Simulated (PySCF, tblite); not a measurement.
**C6H14BNO2: geometry, infrared bands and NMR shifts**

Aim: predict the infrared bands and NMR shifts of C6H14BNO2 (`COB(/C=C\N(C)C)OC`).

Computed with tblite 0.8.0 and PySCF 2.14.0, with density-fitted response routines of our own, on a single molecule in the gas phase. Atoms are numbered from 0 throughout.

### Step 1. Starting geometry

24 atoms, charge 0, multiplicity 1; geometry from: force field or distance geometry start.

Bonds of the start (Å): C0–O1 1.38, O1–B2 1.49, B2–C3 1.54, C3–C4 1.30, C4–N5 1.43, N5–C6 1.45, N5–C7 1.48, B2–O8 1.47, O8–C9 1.38, C0–H10 1.12, C0–H11 1.13, C0–H12 1.12, C3–H13 1.09, C4–H14 1.09, C6–H15 1.08, C6–H16 1.12, C6–H17 1.13, C7–H18 1.11, C7–H19 1.12, C7–H20 1.10, C9–H21 1.10, C9–H22 1.12, C9–H23 1.11.

### Step 2. Geometry optimisation with GFN2-xTB

Job settings and geometry (Å):

```
{"job": {"kind": "relax", "xc": "GFN2-xTB", "basis": "xTB"}, "charge": 0, "multiplicity": 1}
C     -2.788200    -1.515000    -0.414200
O     -1.592600    -1.181300    -1.005900
B     -0.974000    -0.011900    -0.329300
C     -0.224500    -0.141700     1.004100
C      1.068900    -0.232900     1.151700
N      1.998400    -0.205400     0.066800
C      1.976800    -1.150600    -1.033700
C      3.077400     0.813500     0.016500
O     -1.539300     1.267500    -0.795500
C     -1.990200     2.059800     0.242500
H     -3.663900    -1.498300    -1.119000
H     -2.720400    -2.579700    -0.049000
H     -3.045200    -0.913000     0.488800
H     -0.823300    -0.182100     1.910800
H      1.489500    -0.320100     2.156200
H      1.914500    -0.643000    -1.985400
H      1.127200    -1.842500    -0.814100
H      2.917900    -1.760400    -0.940500
H      3.187300     1.201600    -1.021000
H      4.046400     0.293800     0.222800
H      2.928400     1.615000     0.758400
H     -2.281700     1.525200     1.154500
H     -2.898400     2.605900    -0.107200
H     -1.202700     2.815200     0.449300
```

Command:

```console
OMP_NUM_THREADS=1 python probes_run.py task.json out
```

One launch serves the whole session: the jobs run in the order shown.

What it wrote:

```text
step      E/eV     max force
  0    -877.24790    3.475
  1    -877.72571    1.677
  2    -877.84645    1.082
  3    -877.91089    0.796
  4    -877.98315    0.534
  5    -878.00523    0.401
  6    -878.04577    0.388
  7    -878.07183    0.396
  8    -878.11612    0.512
  9    -878.15581    0.542
 10    -878.20685    0.481
 11    -878.25644    0.608
 12    -878.30327    0.533
 13    -878.33704    0.391
 14    -878.36210    0.341
 15    -878.38947    0.479
 16    -878.42295    0.502
 17    -878.45818    0.497
 18    -878.49798    0.461
 19    -878.54857    0.587
 20    -878.61453    0.929
 21    -878.68894    1.092
 22    -878.80026    0.676
 23    -878.86830    0.446
 24    -878.89810    0.422
 25    -878.94279    0.638
 26    -878.97880    0.424
 27    -879.00751    0.427
 28    -879.03154    0.316
 29    -879.04962    0.346
 30    -879.07585    0.345
 31    -879.09854    0.342
 32    -879.12255    0.457
 33    -879.14448    0.421
 34    -879.16545    0.299
 35    -879.18157    0.477
 36    -879.19159    0.321
 37    -879.20392    0.244
 38    -879.21224    0.195
 39    -879.21934    0.184
 40    -879.22908    0.169
 41    -879.23624    0.189
 42    -879.24138    0.184
 43    -879.24661    0.154
 44    -879.25363    0.186
 45    -879.26066    0.188
 46    -879.26598    0.148
 47    -879.27014    0.151
 48    -879.27502    0.183
 49    -879.28206    0.162
 50    -879.28978    0.197
 51    -879.29563    0.149
 52    -879.30042    0.144
 53    -879.30560    0.156
 54    -879.31071    0.171
 55    -879.31468    0.123
 56    -879.31712    0.125
 57    -879.31896    0.104
 58    -879.32084    0.093
 59    -879.32263    0.094
 60    -879.32407    0.087
 61    -879.32542    0.097
 62    -879.32710    0.079
 63    -879.32914    0.094
 64    -879.33096    0.083
 65    -879.33242    0.075
 66    -879.33381    0.086
 67    -879.33548    0.085
 68    -879.33730    0.073
 69    -879.33891    0.081
 70    -879.34039    0.088
 71    -879.34217    0.082
 72    -879.34444    0.112
 73    -879.34688    0.113
 74    -879.34896    0.100
 75    -879.35061    0.087
 76    -879.35190    0.069
 77    -879.35286    0.067
 78    -879.35347    0.059
 79    -879.35388    0.041
 80    -879.35419    0.038
 81    -879.35448    0.032
 82    -879.35470    0.027
 83    -879.35490    0.028
 84    -879.35511    0.030
 85    -879.35539    0.030
 86    -879.35573    0.030
 87    -879.35608    0.034
 88    -879.35639    0.041
 89    -879.35662    0.034
 90    -879.35679    0.028
 91    -879.35695    0.027
 92    -879.35711    0.026
 93    -879.35728    0.034
 94    -879.35747    0.033
 95    -879.35769    0.028
 96    -879.35792    0.029
 97    -879.35815    0.034
 98    -879.35839    0.032
 99    -879.35862    0.028
100    -879.35883    0.027
101    -879.35901    0.026
102    -879.35917    0.026
103    -879.35937    0.030
104    -879.35960    0.030
105    -879.35985    0.032
106    -879.36010    0.036
107    -879.36037    0.037
108    -879.36076    0.035
109    -879.36131    0.040
110    -879.36188    0.033
111    -879.36225    0.042
112    -879.36248    0.034
113    -879.36267    0.036
114    -879.36294    0.030
115    -879.36325    0.033
116    -879.36353    0.034
117    -879.36379    0.035
118    -879.36409    0.033
119    -879.36472    0.037
120    -879.36567    0.048
121    -879.36677    0.071
122    -879.36772    0.081
123    -879.36850    0.079
124    -879.36928    0.063
125    -879.36958    0.085
126    -879.37045    0.049
127    -879.37081    0.043
128    -879.37136    0.035
129    -879.37169    0.039
130    -879.37257    0.057
131    -879.37339    0.086
132    -879.37446    0.081
133    -879.37551    0.078
134    -879.37646    0.095
135    -879.37708    0.124
136    -879.37848    0.051
137    -879.37939    0.044
138    -879.38045    0.051
139    -879.38095    0.053
140    -879.38159    0.057
141    -879.38209    0.059
142    -879.38256    0.063
143    -879.38319    0.084
144    -879.38423    0.090
145    -879.38586    0.082
146    -879.38695    0.149
147    -879.38975    0.118
148    -879.39271    0.134
149    -879.39620    0.320
150    -879.40067    0.218
151    -879.40536    0.135
152    -879.40704    0.331
153    -879.41051    0.101
154    -879.41237    0.085
155    -879.41649    0.149
156    -879.41819    0.079
157    -879.42010    0.064
158    -879.42181    0.060
159    -879.42278    0.093
160    -879.42359    0.048
161    -879.42422    0.059
162    -879.42463    0.078
163    -879.42498    0.083
164    -879.42539    0.051
165    -879.42580    0.030
166    -879.42603    0.036
167    -879.42648    0.042
168    -879.42691    0.039
169    -879.42737    0.036
170    -879.42780    0.038
171    -879.42819    0.034
172    -879.42851    0.044
173    -879.42878    0.031
174    -879.42904    0.033
175    -879.42927    0.031
176    -879.42947    0.034
177    -879.42972    0.040
178    -879.43007    0.041
179    -879.43052    0.039
180    -879.43094    0.036
181    -879.43123    0.031
182    -879.43148    0.030
183    -879.43170    0.025
184    -879.43185    0.020
185    -879.43194    0.016
186    -879.43201    0.017
187    -879.43207    0.017
188    -879.43213    0.015
189    -879.43218    0.016
190    -879.43223    0.014
191    -879.43228    0.017
192    -879.43233    0.018
193    -879.43239    0.017
194    -879.43249    0.019
195    -879.43263    0.023
196    -879.43283    0.027
197    -879.43307    0.038
198    -879.43337    0.048
199    -879.43376    0.052
200    -879.43428    0.047
201    -879.43490    0.068
202    -879.43553    0.073
203    -879.43612    0.071
204    -879.43672    0.055
205    -879.43734    0.052
206    -879.43789    0.041
207    -879.43792    0.098
208    -879.43825    0.041
209    -879.43836    0.032
210    -879.43858    0.024
211    -879.43872    0.023
212    -879.43888    0.024
213    -879.43902    0.029
214    -879.43917    0.034
215    -879.43934    0.035
216    -879.43956    0.033
217    -879.43984    0.039
218    -879.44015    0.032
219    -879.44046    0.054
220    -879.44080    0.051
221    -879.44123    0.037
222    -879.44163    0.034
223    -879.44191    0.030
224    -879.44215    0.033
225    -879.44235    0.028
226    -879.44253    0.031
227    -879.44265    0.024
228    -879.44274    0.018
229    -879.44280    0.018
230    -879.44286    0.016
231    -879.44292    0.014
232    -879.44297    0.013
233    -879.44302    0.010
234    -879.44306    0.010
235    -879.44311    0.015
236    -879.44317    0.019
237    -879.44326    0.025
238    -879.44338    0.030
239    -879.44353    0.031
240    -879.44376    0.038
241    -879.44410    0.050
242    -879.44460    0.049
243    -879.44517    0.068
244    -879.44568    0.074
245    -879.44611    0.055
246    -879.44645    0.031
247    -879.44669    0.025
248    -879.44679    0.028
249    -879.44690    0.025
250    -879.44697    0.014
251    -879.44701    0.015
252    -879.44705    0.012
253    -879.44708    0.012
254    -879.44711    0.012
255    -879.44715    0.016
256    -879.44721    0.019
257    -879.44728    0.016
258    -879.44733    0.014
259    -879.44739    0.014
260    -879.44745    0.019
261    -879.44754    0.024
262    -879.44765    0.020
263    -879.44777    0.023
264    -879.44793    0.025
265    -879.44817    0.043
266    -879.44861    0.069
267    -879.44831    0.154
268    -879.44961    0.054
269    -879.45018    0.048
270    -879.44416    0.417
271    -879.45108    0.035
272    -879.45143    0.033
273    -879.45056    0.231
274    -879.45216    0.024
275    -879.45243    0.033
276    -879.45270    0.105
277    -879.45293    0.052
278    -879.45313    0.030
279    -879.45345    0.034
280    -879.45363    0.034
281    -879.45375    0.032
282    -879.45410    0.031
283    -879.45424    0.030
284    -879.45435    0.076
285    -879.45465    0.028
286    -879.45488    0.027
287    -879.45515    0.040
288    -879.45535    0.037
289    -879.45567    0.040
290    -879.45581    0.026
291    -879.45572    0.085
292    -879.45598    0.016
293    -879.45604    0.013
294    -879.45614    0.040
295    -879.45620    0.020
296    -879.45625    0.010
```

The steps of the relaxation: (not every step is listed)

| step | energy from step 0 (eV) | largest force (eV/Å) |
| --- | --- | --- |
| 0 | 0.0000 | 3.4745 |
| 1 | -0.4778 | 1.6765 |
| 2 | -0.5986 | 1.0818 |
| 3 | -0.6630 | 0.7964 |
| 4 | -0.7353 | 0.5340 |
| 5 | -0.7573 | 0.4011 |
| 6 | -0.7979 | 0.3880 |
| 7 | -0.8239 | 0.3964 |
| 8 | -0.8682 | 0.5115 |
| 36 | -1.9437 | 0.3214 |
| 64 | -2.0831 | 0.0828 |
| 92 | -2.1092 | 0.0257 |
| 120 | -2.1178 | 0.0480 |
| 148 | -2.1448 | 0.1342 |
| 176 | -2.1816 | 0.0340 |
| 204 | -2.1888 | 0.0548 |
| 232 | -2.1951 | 0.0127 |
| 260 | -2.1996 | 0.0193 |
| 288 | -2.2074 | 0.0373 |
| 291 | -2.2078 | 0.0855 |
| 292 | -2.2081 | 0.0163 |
| 293 | -2.2081 | 0.0134 |
| 294 | -2.2082 | 0.0398 |
| 295 | -2.2083 | 0.0203 |
| 296 | -2.2083 | 0.0102 |

Close pairs (by a distance rule), those that changed most:

| bond | before (Å) | after (Å) | change (Å) |
| --- | --- | --- | --- |
| O1–B2 | 1.486 | 1.365 | -0.121 |
| B2–O8 | 1.474 | 1.374 | -0.101 |
| C4–N5 | 1.429 | 1.365 | -0.064 |
| N5–C7 | 1.485 | 1.440 | -0.045 |
| C3–C4 | 1.305 | 1.344 | +0.039 |
| C0–H11 | 1.128 | 1.091 | -0.036 |
| C0–O1 | 1.375 | 1.408 | +0.033 |
| C6–H17 | 1.125 | 1.095 | -0.030 |

The final coordinates are the input of the step that follows.

### Step 3. Vibrational analysis with GFN2-xTB

Job settings and geometry (Å):

```
{"job": {"kind": "ir", "xc": "GFN2-xTB", "basis": "xTB"}, "charge": 0, "multiplicity": 1}
C     -2.194986    -1.935588    -0.745205
O     -1.121487    -1.325428    -0.068872
B     -1.191310    -0.029081     0.352873
C     -0.019505     0.594204     1.171127
C      1.315336     0.550069     1.021835
N      2.051197     0.141367    -0.053096
C      1.417836    -0.394234    -1.227373
C      3.420985    -0.256629     0.146250
O     -2.371082     0.630128     0.106491
C     -2.599898     1.958741     0.487387
H     -2.272146    -1.551738    -1.766699
H     -1.997315    -3.008604    -0.773224
H     -3.140653    -1.745081    -0.233116
H     -0.343798     1.123658     2.061439
H      1.944219     0.973487     1.799754
H      2.131899    -0.377152    -2.052068
H      0.561253     0.229105    -1.481378
H      1.054869    -1.416860    -1.081076
H      4.006408    -0.016904    -0.744378
H      3.511753    -1.333778     0.336365
H      3.843615     0.278604     0.994759
H     -2.906874     2.008510     1.537315
H     -3.406668     2.348725    -0.136625
H     -1.705382     2.574244     0.355073
```

What it wrote:

```text
mode    cm-1     km/mol
  1      34.7      1.08
  2      56.2      1.27
  3      59.8      0.23
  4      92.8      0.07
  5     105.4      2.65
  6     121.3      7.82
  7     166.3      4.04
  8     167.0      4.17
  9     178.8      5.71
 10     206.1      1.14
 11     228.2     17.88
 12     233.4      1.68
 13     282.7      0.69
 14     342.0      4.88
 15     417.5      0.80
 16     450.1      4.74
 17     506.3     14.65
 18     552.3     43.52
 19     679.4      1.32
 20     707.1      4.38
 21     760.4     33.66
 22     867.7     32.86
 23     920.5     14.75
 24    1025.5     81.81
 25    1052.1     52.06
 26    1058.7     32.56
 27    1084.7     55.88
 28    1093.2     16.99
 29    1119.3     18.37
 30    1128.4      3.49
 31    1134.1     21.02
 32    1147.0     15.44
 33    1155.7     12.85
 34    1188.2    465.72
 35    1216.5    212.00
 36    1237.7    242.96
 37    1274.9     31.32
 38    1372.9     10.25
 39    1402.8      1.20
 40    1410.9     14.73
 41    1413.4      8.27
 42    1414.6      4.12
 43    1435.4     11.03
 44    1464.3      2.59
 45    1467.8      2.41
 46    1474.4      5.01
 47    1477.2      1.98
 48    1482.8      4.14
 49    1487.7      5.85
 50    1490.7      7.92
 51    1500.2      5.75
 52    1669.6    540.99
 53    2896.0     66.64
 54    2924.5     44.12
 55    2932.4     30.16
 56    2935.8     42.92
 57    2942.3     38.17
 58    2963.3     38.19
 59    2973.7     61.81
 60    2974.3     28.70
 61    2977.9     36.25
 62    2990.2     48.68
 63    2997.1     35.38
 64    3014.4     26.06
 65    3022.5     36.20
 66    3025.4     86.88
```

The strongest bands and the atoms that carry them (share of the mass-weighted mode):

| cm⁻¹ | km/mol | atoms |
| --- | --- | --- |
| 1026 | 81.8 | B2 27 %, C0 21 %, O1 18 %, C9 13 % |
| 1188 | 465.7 | B2 31 %, O8 24 % |
| 1216 | 212.0 | B2 25 %, H14 15 %, O8 13 % |
| 1238 | 243.0 | B2 28 %, H13 18 %, N5 17 %, O1 12 % |
| 1670 | 541.0 | C4 55 %, C3 35 % |
| 2896 | 66.6 | H19 90 % |
| 2974 | 61.8 | H18 78 %, H22 12 % |
| 3025 | 86.9 | H20 70 %, H13 16 % |

### Step 4. NMR shieldings: PBE0/pcSseg-1

Same as in step 3 but for these lines:

```diff
@@ -1,2 +1,2 @@
-{"job": {"kind": "ir", "xc": "GFN2-xTB", "basis": "xTB"}, "charge": 0, "multiplicity": 1}
+{"job": {"kind": "nmr", "xc": "PBE0", "basis": "pcSseg-1"}, "charge": 0, "multiplicity": 1}
 C     -2.194986    -1.935588    -0.745205
```

With the program's defaults for keys left out, this is: GIAO PBE0/pcSseg-1 NMR shielding, non-relativistic, gas phase.

What it wrote:

```text
coarse grid: 19520 points
cycle   1  E = -466.3589034172  dE =  1.315e+00  |g| = 8.306e-01  |ddm| = 4.151e+00
cycle   2  E = -466.2149426429  dE =  1.440e-01  |g| = 1.204e+00  |ddm| = 1.674e+00
cycle   3  E = -466.4956629564  dE = -2.807e-01  |g| = 1.296e-01  |ddm| = 1.086e+00
cycle   4  E = -466.4988340100  dE = -3.171e-03  |g| = 6.261e-02  |ddm| = 1.691e-01
cycle   5  E = -466.4996756675  dE = -8.417e-04  |g| = 2.251e-02  |ddm| = 6.733e-02
cycle   6  E = -466.4997848121  dE = -1.091e-04  |g| = 4.893e-03  |ddm| = 2.023e-02
cycle   7  E = -466.4997901065  dE = -5.294e-06  |g| = 8.057e-04  |ddm| = 4.378e-03
final grid: 187072 points
cycle   8  E = -466.5764498806  dE = -5.024e-05  |g| = 1.333e-02  |ddm| = 3.426e-02
cycle   9  E = -466.5764222174  dE =  2.766e-05  |g| = 1.818e-02  |ddm| = 2.125e-02
cycle  10  E = -466.5764863653  dE = -6.415e-05  |g| = 1.968e-03  |ddm| = 1.274e-02
cycle  11  E = -466.5764871911  dE = -8.258e-07  |g| = 3.109e-04  |ddm| = 1.733e-03
cycle  12  E = -466.5764872031  dE = -1.204e-08  |g| = 2.139e-04  |ddm| = 4.159e-04
cycle  13  E = -466.5764872137  dE = -1.060e-08  |g| = 3.040e-05  |ddm| = 2.012e-04
cycle  14  E = -466.5764872139  dE = -2.161e-10  |g| = 6.635e-06  |ddm| = 3.580e-05
converged SCF energy = -466.5764872139

GIAO shielding tensors (ppm)
atom      isotropic    diamagn.    paramagn.     s11        s22        s33       span
  0 C      134.444     241.914    -107.471    108.533    113.445    181.353     72.819
  1 O      227.232     400.304    -173.072    116.512    242.393    322.790    206.277
  2 B       73.117     200.223    -127.106     60.115     70.883     88.352     28.237
  3 C       99.314     262.932    -163.617     14.808    110.819    172.317    157.509
  4 C       31.571     254.749    -223.178    -77.239     54.158    117.793    195.032
  5 N      173.262     331.209    -157.947    101.023    191.783    226.980    125.957
  6 C      146.112     252.041    -105.930    125.414    139.343    173.578     48.165
  7 C      141.650     242.582    -100.931    112.691    125.969    186.292     73.601
  8 O      227.970     397.688    -169.718     63.504    275.136    345.270    281.766
  9 C      131.181     243.488    -112.306    105.666    106.602    181.276     75.610
 10 H       28.072      29.698      -1.626     24.375     25.692     34.149      9.774
 11 H       28.025      28.531      -0.506     23.641     26.144     34.290     10.649
 12 H       27.606      28.592      -0.986     23.106     26.361     33.351     10.245
 13 H       27.960      34.270      -6.310     25.216     28.275     30.387      5.171
 14 H       25.282      33.342      -8.060     21.628     25.070     29.149      7.521
 15 H       29.301      32.627      -3.325     24.540     28.432     34.932     10.392
 16 H       29.051      35.431      -6.380     25.425     28.821     32.905      7.481
 17 H       28.547      34.320      -5.773     23.698     27.733     34.210     10.513
 18 H       28.982      28.051       0.931     24.890     26.581     35.476     10.585
 19 H       28.780      28.382       0.398     24.519     26.446     35.376     10.857
 20 H       28.838      28.646       0.191     24.983     27.134     34.395      9.412
 21 H       27.945      28.563      -0.618     24.250     25.271     34.314     10.064
 22 H       27.751      27.871      -0.121     23.447     25.886     33.918     10.472
 23 H       27.689      30.738      -3.048     23.927     27.124     32.018      8.090
```

Wall time 1.8 min (1 thread of Arm Neoverse N1, shared host); peak memory 1.1 GiB.

Shifts follow as δ = σ(reference) − σ, with reference shieldings (ppm) from runs at the same level and on the same kind of geometry: 1H TMS 31.72, 13C TMS 186.9, 15N NH3 267.7, 17O H2O 336.1, 11B BF3·OEt2 100.1. The references are single molecules in the gas phase, so shifts against H2O, NH3, PH3, H3PO4 or CFCl3 are not on the usual liquid scales and can be off by tens of ppm. Atoms listed in one row are averaged.

| atoms | environment | σ (ppm) | δ (ppm) | δ scaled to CDCl3 |
| --- | --- | --- | --- | --- |
| C4 | alkene carbon bearing nitrogen | 31.6 | 155.4 | 149.7 |
| C3 | β carbon of an enol-ether or enamine type C=C | 99.3 | 87.6 | 83.6 |
| C0, C9 | methyl carbon bonded to O | 132.8 | 54.1 | 50.9 |
| C6, C7 | methyl carbon bonded to N | 143.9 | 43.0 | 40.1 |
| H14 | hydrogen on an alkene carbon bearing nitrogen | 25.28 | 6.43 | 6.17 |
| H10, H11, H12, H21, H22, H23 | hydrogen on a methyl carbon bonded to O | 27.85 | 3.87 | 3.75 |
| H13 | hydrogen on a β carbon of an enol-ether or enamine type C=C | 27.96 | 3.76 | 3.65 |
| H15, H16, H17, H18, H19, H20 | hydrogen on a methyl carbon bonded to N | 28.92 | 2.80 | 2.75 |
| O1, O8 | oxygen bonded to C, B | 227.6 | 108.5 | – |
| B2 | boron bonded to C, 2 O | 73.1 | 27.0 | – |
| N5 | enamine nitrogen | 173.3 | 94.5 | – |

The scaled column applies a straight-line fit of computed shieldings to shifts measured in CDCl3 (root-mean-square error 0.16 ppm for H, 1.9 ppm for C).

The run also stored atomic charges by several schemes (e):

| atoms | Mulliken | IAO | Hirshfeld | ESP fit |
| --- | --- | --- | --- | --- |
| C0, C9 | -0.01 | -0.20 | -0.04 | -0.23 |
| O1, O8 | -0.53 | -0.41 | -0.18 | -0.41 |
| B2 | 0.68 | 0.44 | 0.22 | 0.93 |
| C3 | -0.49 | -0.43 | -0.20 | -0.88 |
| C4 | 0.15 | -0.01 | 0.01 | 0.10 |
| N5 | -0.64 | -0.16 | -0.04 | -0.04 |
| C6, C7 | -0.07 | -0.30 | -0.06 | -0.34 |

Mayer bond orders: C0–O1 0.90, O1–B2 1.14, B2–C3 0.96, C3–C4 1.77, C4–N5 1.12, N5–C6 0.95, N5–C7 0.97, B2–O8 1.11, O8–C9 0.90.

### Step 5. Results

```
                                                               quantity                        value
                              strongest single infrared mode (GFN2-xTB)        1670 cm⁻¹, 541 km/mol
                                           zero-point energy (GFN2-xTB)               125.2 kcal/mol
13C shifts against TMS (PBE0/pcSseg-1, means over atoms taken as alike)  155.4, 87.6, 54.1, 43.0 ppm
 1H shifts against TMS (PBE0/pcSseg-1, means over atoms taken as alike)   6.43, 3.87, 3.76, 2.80 ppm
17O shifts against H2O (PBE0/pcSseg-1, means over atoms taken as alike)                    108.5 ppm
                            11B shifts against BF3·OEt2 (PBE0/pcSseg-1)                     27.0 ppm
                                 15N shifts against NH3 (PBE0/pcSseg-1)                     94.5 ppm
```

Relaxing lowered the energy by 2.208 eV in 296 steps; the close pair that moved most is O1–B2, from 1.486 to 1.365 Å. All 66 modes are real, so the xTB geometry is a minimum. The strongest single mode, at 1670 cm⁻¹, moves mainly C4 and C3. Unscaled tight-binding wavenumbers are off by several per cent, some by more. Its intensities can rank the bands wrongly. C4 (alkene carbon bearing nitrogen) lies farthest downfield among carbon, at 155.4 ppm; an sp2 carbon further deshielded by the attached heteroatom. At PBE0/pcSseg-1: Shielding is most anisotropic at O1, O8 (span 244 ppm, paramagnetic term -171 ppm).
